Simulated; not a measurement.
# Ir2S: one candidate structure, part 3 of 3

Aim: relax Ir2S from this start, tetragonal zirconia type (P4_2/nmc, No. 137), and see where it ends.

DFT PBE, scalar-relativistic, plane waves, PAW. The steps go on from the part before.

### Step 4. The relaxation

The input, input.yaml:

```yaml
crystal:
  lattice:
    - [0.0, 2.8181130404, 2.8181130404]
    - [2.8181130404, 0.0, 2.8181130404]
    - [2.8181130404, 2.8181130404, 0.0]
  atoms:
    - { symbol: Ir, position: [0.75, 0.75, 0.75] }
    - { symbol: Ir, position: [0.25, 0.25, 0.25] }
    - { symbol: S, position: [0.0, 0.0, 0.0] }
basis:
  ecutwfc: 420
kpoints:
  mp_grid: { grid: [14, 14, 14] }
hamiltonian:
  xc: pbe
scf:
  occupations: { method: gaussian, width: 0.1 }
output:
  forces: true
  stress: true
  eigenvalues: true
relax:
  adjacent_minimum: "off"
  f_tol: 0.01
  max_steps: 80
  cell: { stress_tol: 0.05 }
```

Started as:

```
> dft run input.yaml --threads 1 --pin off --max-ram 2560MiB --backend cpu --events-out ev --progress --plain --runs-dir out
```

What it wrote:

```text
Warning: RAYON_NUM_THREADS=1 ignored (pool sized by the plan → 1); use --threads N
Engine: dft, x86_64-unknown-linux-gnu
Pseudopotentials: kind: paw
Pseudopotential: Ir, paw, valence charge 17, recommended cutoff 420 eV (normal), Ir.paw
Pseudopotential: S, paw, valence charge 6, recommended cutoff 420 eV (normal), S.paw
Functional definition: PBE
  parameter kappa = 0.804
  parameter beta = 0.06672455060314922
  exchange = pbe_x(kappa = kappa, mu = beta*pi^2/3)
  correlation = pbe_c(beta = beta)
Crystal: 3 atoms, lattice volume = 44.762 Å³
Basis set: ecut = 420 eV, 893 PW (Γ), exchange–correlation on 54×54×54 points (8 copies of the dense FFT grid, shifted against one another)
Bands: 24, of which v1, the nominal top of the filled ones, is band 20 counted from 1 (19 counted from 0)
Symmetry: 48 space group operations
Space group: Fm-3m (ITA 225), of the structure as read, at distance tolerance 3.6e-5 Å
k-points: 104 of 2744
Non-local potential: Ir, projectors of the file, l = 0: 3, l = 1: 2, l = 2: 2, l = 3: 1
Non-local potential: S, projectors of the file, l = 0: 2, l = 1: 2, l = 2: 2
PAW form: soft (Blöchl's): semilocal exchange-correlation on the pseudo side does not see the compensation charge
PAW one-centre angular grid: Ir, 590 points (default); XC on 64 Gauss nodes
PAW one-centre angular grid: S, 110 points (default); XC on 64 Gauss nodes
Initial density: superposition of atomic densities (neutral atoms: chi_scale 0, normalization atom), corrected by the library's trained network
Initial wavefunctions: pseudopotential atomic-orbital guess
Functional: x = pbe(κ = 0.804, μ = 0.2195149727645171), c = pbe(β = 0.06672455060314922)
SCF iter   1: F=—  HF=-24771.427940 eV  |F-HF|=—  |Δ(HF+E_count)|=         —  Δρ=4.90e-3  dr2=1.56e-2  ethr=1.77e-3  ⟨swp⟩=5.2  Hψ=10532  notcnv=0
preconditioner: auto → Kerker (q_TF=auto, 2.678 Å⁻¹)  [metal: Δε(μ)=0.014 eV  Ē_g=7.734 eV  σ=0.100 eV  W_gap=0.08  n_scr=14 (ndim 8)  ℏωp=27.2 eV  f_vac=0.004  D(μ)=1.06/eV (n_scr^D=8)]
SCF iter   2: F=—  HF=-24771.427248 eV  |F-HF|=—  |Δ(HF+E_count)|=   6.92e-4  Δρ=2.80e-3  dr2=5.30e-3  ethr=3.90e-5  ⟨swp⟩=1.7  Hψ=3453  notcnv=0
SCF iter   3: F=—  HF=-24771.426721 eV  |F-HF|=—  |Δ(HF+E_count)|=   5.28e-4  Δρ=6.04e-4  dr2=3.31e-4  ethr=1.33e-5  ⟨swp⟩=2.0  Hψ=3434  notcnv=0
SCF iter   4: F=—  HF=-24771.426649 eV  |F-HF|=—  |Δ(HF+E_count)|=   7.20e-5  Δρ=2.19e-4  dr2=2.86e-5  ethr=8.27e-7  ⟨swp⟩=2.0  Hψ=3449  notcnv=0
SCF iter   5: F=—  HF=-24771.426622 eV  |F-HF|=—  |Δ(HF+E_count)|=   2.67e-5  Δρ=6.79e-5  dr2=2.81e-6  ethr=7.15e-8  ⟨swp⟩=2.0  Hψ=3370  notcnv=0
SCF iter   6: F=-24771.426623 eV  HF=-24771.426623 eV  |F-HF|=4.80e-8  |Δ(HF+E_count)|=   1.05e-6  Δρ=1.08e-5  dr2=2.53e-8  ethr=2.50e-10  ⟨swp⟩=3.8  Hψ=10631  notcnv=0
SCF 1 converged in 6 iterations: F = -24771.426623 eV  dr2 = 2.53e-8
relax step   1: F+E_penalty+E_count = -24771.42662328 eV  Δ(F+E_penalty+E_count) = +0.000e0 eV  max|allowed force component| = 5.243e-17 eV/Å  Δτ_max = 0.0000 Å  P = +0.398 GPa  Ω = 44.762 Å³  (6 SCF iters, dr2 threshold 1.00e-7 eV, accepted)
Crystal: 3 atoms, lattice volume = 44.859 Å³
Initial density: handed on by an earlier stage of this run
Initial wavefunctions: those handed on with the density
iter 1 solved again at ethr=9.70e-9 eV; its pass at ethr=3.10e-3 eV (dr2=3.88e-6 eV) is discarded
SCF iter   1: F=—  HF=-24771.426716 eV  |F-HF|=—  |Δ(HF+E_count)|=         —  Δρ=1.01e-4  dr2=3.61e-6  ethr=9.70e-9  ⟨swp⟩=3.3  Hψ=13932  notcnv=0
preconditioner: auto → Kerker (q_TF=auto, 2.677 Å⁻¹)  [metal: Δε(μ)=0.018 eV  Ē_g=7.714 eV  σ=0.100 eV  W_gap=0.10  n_scr=14 (ndim 8)  ℏωp=27.2 eV  f_vac=0.002  D(μ)=1.10/eV (n_scr^D=8)]
SCF iter   2: F=—  HF=-24771.426679 eV  |F-HF|=—  |Δ(HF+E_count)|=   3.68e-5  Δρ=6.09e-5  dr2=1.45e-6  ethr=9.01e-9  ⟨swp⟩=1.0  Hψ=2496  notcnv=0
iter 3 did not close the SCF: its close was put off for the readings that it lacked (scf_convergence_deferred on its scf_iter line)
SCF iter   3: F=-24771.426679 eV  HF=-24771.426679 eV  |F-HF|=2.05e-8  |Δ(HF+E_count)|=   1.26e-7  Δρ=1.21e-5  dr2=1.30e-7  ethr=3.64e-9  ⟨swp⟩=2.6  Hψ=3603  notcnv=0
iter 4 did not close the SCF: its close was put off for the readings that it lacked (scf_convergence_deferred on its scf_iter line)
SCF iter   4: F=-24771.426679 eV  HF=-24771.426679 eV  |F-HF|=3.02e-9  |Δ(HF+E_count)|=   1.68e-9  Δρ=4.33e-6  dr2=1.14e-8  ethr=3.25e-10  ⟨swp⟩=2.1  Hψ=3270  notcnv=0
iter 5 did not close the SCF: its close was put off for the readings that it lacked (scf_convergence_deferred on its scf_iter line)
SCF iter   5: F=-24771.426679 eV  HF=-24771.426679 eV  |F-HF|=2.66e-10  |Δ(HF+E_count)|=   3.89e-9  Δρ=9.57e-7  dr2=3.79e-10  ethr=2.84e-11  ⟨swp⟩=2.0  Hψ=3408  notcnv=0
SCF iter   6: F=-24771.426679 eV  HF=-24771.426679 eV  |F-HF|=1.46e-11  |Δ(HF+E_count)|=  3.13e-10  Δρ=1.79e-7  dr2=1.14e-11  ethr=1.00e-12  ⟨swp⟩=1.0  Hψ=6508  notcnv=0
SCF 2 converged in 6 iterations: F = -24771.426679 eV  dr2 = 1.14e-11
relax step   2: F+E_penalty+E_count = -24771.42667898 eV  Δ(F+E_penalty+E_count) = -5.570e-5 eV  max|allowed force component| = 1.804e-16 eV/Å  Δτ_max = 0.0000 Å  P = -0.099 GPa  Ω = 44.859 Å³  energy of the carried Pulay correction = -3.511e-5 eV  (6 SCF iters, dr2 threshold 3.00e-7 eV, accepted)
Crystal: 3 atoms, lattice volume = 44.840 Å³
iter 1 solved again at ethr=3.68e-10 eV; its pass at ethr=3.10e-3 eV (dr2=1.47e-7 eV) is discarded
SCF iter   1: F=—  HF=-24771.426729 eV  |F-HF|=—  |Δ(HF+E_count)|=         —  Δρ=2.05e-5  dr2=1.37e-7  ethr=3.68e-10  ⟨swp⟩=3.5  Hψ=14114  notcnv=0
preconditioner: auto → Kerker (q_TF=auto, 2.677 Å⁻¹)  [metal: Δε(μ)=0.018 eV  Ē_g=7.718 eV  σ=0.100 eV  W_gap=0.10  n_scr=14 (ndim 8)  ℏωp=27.2 eV  f_vac=0.002  D(μ)=1.10/eV (n_scr^D=8)]
SCF iter   2: F=—  HF=-24771.426692 eV  |F-HF|=—  |Δ(HF+E_count)|=   3.65e-5  Δρ=1.22e-5  dr2=5.75e-8  ethr=3.42e-10  ⟨swp⟩=1.0  Hψ=2496  notcnv=0
iter 3 did not close the SCF: its close was put off for the readings that it lacked (scf_convergence_deferred on its scf_iter line)
SCF iter   3: F=-24771.426692 eV  HF=-24771.426692 eV  |F-HF|=1.10e-9  |Δ(HF+E_count)|=   8.66e-9  Δρ=2.43e-6  dr2=4.59e-9  ethr=1.44e-10  ⟨swp⟩=2.6  Hψ=3558  notcnv=0
iter 4 did not close the SCF: its close was put off for the readings that it lacked (scf_convergence_deferred on its scf_iter line)
SCF iter   4: F=-24771.426692 eV  HF=-24771.426692 eV  |F-HF|=3.64e-12  |Δ(HF+E_count)|=  3.06e-10  Δρ=9.02e-7  dr2=5.57e-10  ethr=1.15e-11  ⟨swp⟩=2.0  Hψ=3328  notcnv=0
iter 5 did not close the SCF: its close was put off for the readings that it lacked (scf_convergence_deferred on its scf_iter line)
SCF iter   5: F=-24771.426692 eV  HF=-24771.426692 eV  |F-HF|=2.18e-11  |Δ(HF+E_count)|=  8.73e-11  Δρ=3.56e-7  dr2=6.39e-11  ethr=1.39e-12  ⟨swp⟩=2.2  Hψ=3247  notcnv=0
SCF iter   6: F=-24771.426692 eV  HF=-24771.426692 eV  |F-HF|=1.09e-11  |Δ(HF+E_count)|=  2.18e-11  Δρ=6.59e-8  dr2=1.37e-12  ethr=1.00e-12  ⟨swp⟩=1.4  Hψ=5532  notcnv=0
SCF 3 converged in 6 iterations: F = -24771.426692 eV  dr2 = 1.37e-12
relax step   3: F+E_penalty+E_count = -24771.42669207 eV  Δ(F+E_penalty+E_count) = -1.309e-5 eV  max|allowed force component| = 2.082e-16 eV/Å  Δτ_max = 0.0000 Å  P = -0.000 GPa  Ω = 44.840 Å³  energy of the carried Pulay correction = -2.810e-5 eV  (6 SCF iters, dr2 threshold 2.46e-8 eV, accepted)
Initial wavefunctions: pseudopotential atomic-orbital guess (no wavefunctions were taken with the density)
iter 1 solved again at ethr=1.37e-7 eV; its pass at ethr=3.10e-3 eV (dr2=5.47e-5 eV) is discarded
SCF iter   1: F=—  HF=-24771.426756 eV  |F-HF|=—  |Δ(HF+E_count)|=         —  Δρ=4.85e-6  dr2=1.44e-9  ethr=1.37e-7  ⟨swp⟩=3.1  Hψ=17416  notcnv=0
eigensolver tolerance schedule: the retry pair's looser diagonalisation over-reported the residual by 38046.84 of it (diagonalisation noise at an unbounded share of the residual, at the tolerance the schedule requests for it); recorded, not acted on — ethr = c·dr2/N_el stays at c = 1.0e-1
SCF iter   2: F=—  HF=-24771.426719 eV  |F-HF|=—  |Δ(HF+E_count)|=   3.79e-5  Δρ=2.51e-6  dr2=4.12e-10  ethr=3.60e-12  ⟨swp⟩=4.0  Hψ=6601  notcnv=0
iter 3 did not close the SCF: its close was put off for the readings that it lacked (scf_convergence_deferred on its scf_iter line)
SCF iter   3: F=-24771.426719 eV  HF=-24771.426719 eV  |F-HF|=1.46e-11  |Δ(HF+E_count)|=   3.06e-9  Δρ=3.72e-7  dr2=2.25e-11  ethr=1.03e-12  ⟨swp⟩=2.0  Hψ=4536  notcnv=0
iter 4 did not close the SCF: its close was put off for the readings that it lacked (scf_convergence_deferred on its scf_iter line)
SCF iter   4: F=-24771.426719 eV  HF=-24771.426719 eV  |F-HF|=7.28e-12  |Δ(HF+E_count)|=  3.64e-11  Δρ=1.17e-7  dr2=4.20e-12  ethr=1.00e-12  ⟨swp⟩=1.0  Hψ=2496  notcnv=0
iter 5 did not close the SCF: its close was put off for the readings that it lacked (scf_convergence_deferred on its scf_iter line)
SCF iter   5: F=-24771.426719 eV  HF=-24771.426719 eV  |F-HF|=3.64e-12  |Δ(HF+E_count)|=  1.09e-11  Δρ=2.33e-8  dr2=1.63e-13  ethr=1.00e-12  ⟨swp⟩=1.0  Hψ=2496  notcnv=0
iter 6 did not close the SCF: its close was put off for the readings that it lacked (scf_convergence_deferred on its scf_iter line)
SCF iter   6: F=-24771.426719 eV  HF=-24771.426719 eV  |F-HF|=1.09e-11  |Δ(HF+E_count)|=    0.00e0  Δρ=4.94e-9  dr2=1.11e-14  ethr=1.00e-12  ⟨swp⟩=1.0  Hψ=2496  notcnv=0
SCF iter   7: F=-24771.426719 eV  HF=-24771.426719 eV  |F-HF|=7.28e-12  |Δ(HF+E_count)|=  3.64e-12  Δρ=8.00e-10  dr2=3.72e-16  ethr=1.00e-12  ⟨swp⟩=2.8  Hψ=7342  notcnv=0
SCF 4 converged in 7 iterations: F = -24771.426719 eV  dr2 = 3.72e-16
relax step   4: F+E_penalty+E_count = -24771.42671855 eV  Δ(F+E_penalty+E_count) = -2.649e-5 eV  max|allowed force component| = 2.236e-16 eV/Å  Δτ_max = 0.0000 Å  P = -0.001 GPa  Ω = 44.840 Å³  stress off target by 1.12e-3 GPa  SCF on the basis re-selected at this cell (its energy is not comparable with the rows above)  (7 SCF iters)
basis re-selected at this cell: Δ(F+E_penalty+E_count) = -2.649e-5 eV, ΔP = -0.001 GPa vs the last step (what re-selecting the basis moved, of the pressure what is left beyond the Pulay correction that the steps carried, after the strain that the cell walked since its last selection, with what the two solves' SCF thresholds leave and, on support functions, any second-order correction that the steps lacked; it is no measure of the basis error at this ecutwfc). This SCF's stress stands 1.12e-3 GPa from its target on what of the cell is left free (relax.cell.stress_tol is 5.00e-2 GPa) and its largest allowed force component is 2.24e-16 eV/Å (relax.f_tol is 1.00e-2 eV/Å): within both
SCF converged after 7 iterations
Free energy (F): -24771.426719 eV
Harris-Foulkes:  -24771.426719 eV  (|F-HF|=7.28e-12)
Internal energy: -24771.421212 eV  (E = F + TS)
E sigma→0 (E₀):  -24771.423965 eV
Entropy (-TS):   -0.005507 eV (-1.836 meV/atom)
Fermi energy:    20.148309 eV
--- Per-component energies (eV) ---
  E_band       = -291.905751
  E_kinetic    = 1360.930288
  E_local      = -2950.602101  (includes V_loc(G=0)·N_el)
  E_nonlocal   = 175.307033
  E_hartree    = 1141.140347
  E_xc         = -633.883703
  E_vxc        = -688.966743  (∫ρ·V_xc dr)
  E_paw        = -19048.487283  (= ΣΔE_a)
  E_vpaw       = -470.855055  (= ΣTr[D̂ρ^β])
  E_aug_tail   = 0.000134  (compensation charges beyond the density's cutoff)
  E_ewald      = -4815.825927
  E_smearing   = -0.005507  (= −TS)
  E_closure    = 0.000000  (closes the sum)
  Σ components = -24771.426719   (vs F -24771.426719, Δ=0.00e0)
--- Forces (eV/Å), atoms counted from 1 ---
  atom   1  Ir     0.00000000     0.00000000     0.00000000
  atom   2  Ir    -0.00000000    -0.00000000    -0.00000000
  atom   3  S     -0.00000000     0.00000000     0.00000000
  max |Σ_I F_I| component: 4.63e-17 eV/Å
--- Stress (GPa, compression-positive) ---
       -0.001117       0.000000       0.000000
       -0.000000      -0.001117       0.000000
        0.000000       0.000000      -0.001117
  P = ⅓ Tr σ = -0.0011 GPa (-0.011 kbar)
--- Band table (eV; the first three rows and the last of 104) ---
  k-point 0: bands = ["-72.5217", "-72.4820", "-29.5605", "-29.5605", "-29.5605", "-29.3292", "-29.3292", "-29.3292", "2.9039", "11.4460", "11.4460", "11.4460", "14.0275", "14.0275", "17.3988", "18.9673", "18.9673", "18.9673", "20.9756", "20.9756", "21.7164", "21.7164", "21.7164", "24.2089"]
  k-point 1: bands = ["-72.5212", "-72.4825", "-29.5581", "-29.5577", "-29.5577", "-29.3327", "-29.3323", "-29.3323", "2.9442", "11.4029", "11.4800", "11.4800", "14.0805", "14.0805", "17.5794", "18.7787", "18.8707", "18.8707", "20.7216", "20.7216", "21.6984", "21.7310", "21.7310", "23.8810"]
  k-point 2: bands = ["-72.5197", "-72.4839", "-29.5510", "-29.5496", "-29.5496", "-29.3429", "-29.3412", "-29.3412", "3.0586", "11.3008", "11.5784", "11.5784", "14.2387", "14.2387", "18.0800", "18.3194", "18.5968", "18.5968", "20.1348", "20.1348", "21.3226", "21.7940", "21.7940", "23.4821"]
  k-point 103: bands = ["-72.5031", "-72.5002", "-29.6171", "-29.6069", "-29.4820", "-29.4174", "-29.2937", "-29.2877", "4.0238", "11.1047", "11.7067", "13.0869", "15.2539", "15.2839", "15.3055", "17.0410", "17.3169", "17.7841", "17.8917", "18.6473", "20.6289", "20.7256", "25.2282", "25.3302"]
--- Relaxed structure (3 steps of the walk, 3 accepted, 1 SCFs on fresh bases) ---
  F+E_penalty+E_count = -24771.42671855 eV   max|allowed force component| = 2.236e-16 eV/Å   (the final SCF, on the basis selected at the relaxed cell)
  cell:  # Å, volume = 44.8398 Å³
    - [1.3757504488818092e-33, 2.819754024784356, 2.819754024784356]
    - [2.819754024784356, 3.566760423026913e-34, 2.819754024784356]
    - [2.819754024784356, 2.819754024784356, -1.1209818472370297e-33]
  atoms:
    - { symbol: Ir, position: [0.75, 0.75, 0.75] }
    - { symbol: Ir, position: [0.24999999999999997, 0.24999999999999997, 0.24999999999999997] }
    - { symbol: S, position: [9.224864385554266e-35, -1.3187700018705552e-34, -1.7144603263184448e-35] }
```

Wall time 16 s (1 thread of AMD EPYC 7B13 (Zen 3), shared host); peak memory 0.45 GiB.

The steps of the relaxation:

| step | E - E(step 1) (eV/cell) | largest force component (eV/Å) | pressure (GPa) | volume (Å³) |
| --- | --- | --- | --- | --- |
| 1 | 0.0000 | 0.0000 | 0.40 | 44.76 |
| 2 | -0.0001 | 0.0000 | -0.10 | 44.86 |
| 3 | -0.0001 | 0.0000 | 0.00 | 44.84 |
| 4 | -0.0001 | 0.0000 | 0.00 | 44.84 |

Step 1 is the start. Step 4 repeats the geometry before it on a plane-wave basis chosen anew for that cell, so its energy need not be comparable with the rows above.

Lengths and angles in the start's conventional setting:

|  | before | after | change |
| --- | --- | --- | --- |
| a (Å) | 5.636 | 5.640 | +0.1 % |
| b (Å) | 5.636 | 5.640 | +0.1 % |
| c (Å) | 5.636 | 5.640 | +0.1 % |
| volume (Å³/atom) | 14.92 | 14.95 | +0.2 % |
| shortest distance (Å) | 2.441 | 2.442 | +0.1 % |
| space group (0.01 Å) | Fm-3m | Fm-3m | same |

The run keeps the 48 symmetry operations of the start, so it could not have lowered the symmetry.

### Step 5. Changing settings: hubbard.sites [{species: Ir, l: d, u_eff: 4.0}], hubbard.double_counting fll, accuracy high

The input, input.yaml:

```yaml
crystal:
  lattice:
    - [0.0, 2.8197540248, 2.8197540248]
    - [2.8197540248, 0.0, 2.8197540248]
    - [2.8197540248, 2.8197540248, 0.0]
  atoms:
    - { symbol: Ir, position: [0.75, 0.75, 0.75] }
    - { symbol: Ir, position: [0.25, 0.25, 0.25] }
    - { symbol: S, position: [0.0, 0.0, 0.0] }
basis:
  ecutwfc: 420
kpoints:
  mp_grid: { grid: [14, 14, 14] }
hamiltonian:
  xc: pbe
  hubbard: { sites: [{ species: Ir, l: d, u_eff: 4.0 }], double_counting: fll }
scf:
  occupations: { method: gaussian, width: 0.1 }
output:
  forces: true
  eigenvalues: true
  stress: true
accuracy: high
```

Started as:

```
> dft run input.yaml --threads 1 --pin off --max-ram 2560MiB --backend cpu --events-out ev --progress --plain --runs-dir out
```

What it wrote, shortened:

```text
Warning: RAYON_NUM_THREADS=1 ignored (pool sized by the plan → 1); use --threads N
Ir: projections on atomic orbitals take those of the free atom [Kr 4d10 4f14] 5s2 5p6 5d7 6s2, of charge +0.00 (hamiltonian.pseudopotentials.projection_atoms); the dataset's partial waves leave at most 8.4e-5 of an orbital's norm unspanned inside its sphere
[...]
--- Forces (eV/Å), atoms counted from 1 ---
  atom   1  Ir     0.00000000    -0.00000000     0.00000000
  atom   2  Ir     0.00000000     0.00000000     0.00000000
  atom   3  S     -0.00000000    -0.00000000    -0.00000000
[...]
--- Stress (GPa, compression-positive) ---
       -0.884860       0.000000       0.000000
       -0.000000      -0.884860       0.000000
        0.000000      -0.000000      -0.884860
  P = ⅓ Tr σ = -0.8849 GPa (-8.849 kbar)
--- Band table (eV; the first three rows and the last of 104) ---
[... band rows left out ...]
[...]
Occupation matrices written to <dir>
```

Run time: 8.3 s. Hardware: 1 thread of AMD EPYC 7B13 (Zen 3), shared host; peak memory 0.5 GiB.

```
    run     ending                                        energy change  pressure (GPa)  gap (eV)  force (eV/Å)  cycles   time
 step 4  converged                                                    0             0.0      0.00          0.00       -   16 s
variant  converged  +1.99 eV/atom (U changed: no physical gain or loss)            -0.9      0.00          0.00      10  8.3 s
```

Changing the Hubbard U and accuracy level moves the energy by +1.99 eV/atom, and the pressure goes from 0.0 to -0.9 GPa. The U term adds an energy of its own, so the shift says nothing about which run is better.

### Step 6. Results

The summary covers parts 1 to 3. Changes of volume or cell count from the first structure of part 1.

Formation energies count from the elements, computed with the same settings in runs not shown here.

| quantity | value |
| --- | --- |
| cell (conventional) | a = 5.640 Å, b = 5.640 Å, c = 5.640 Å, α = 90.00°, β = 90.00°, γ = 90.00° |
| space group | Fm-3m (No. 225) |
| volume | 14.95 Å³/atom |
| gap on the mesh | none (metal) |
| formation energy from the elements | +0.420 eV/atom |

The structure ended in another space group than at the start: P4_2/nmc to Fm-3m. The formation energy of +0.42 eV/atom is positive, so the elements lie lower than this structure; another structure of the compound can lie lower. Spin-orbit coupling is left out for Ir.
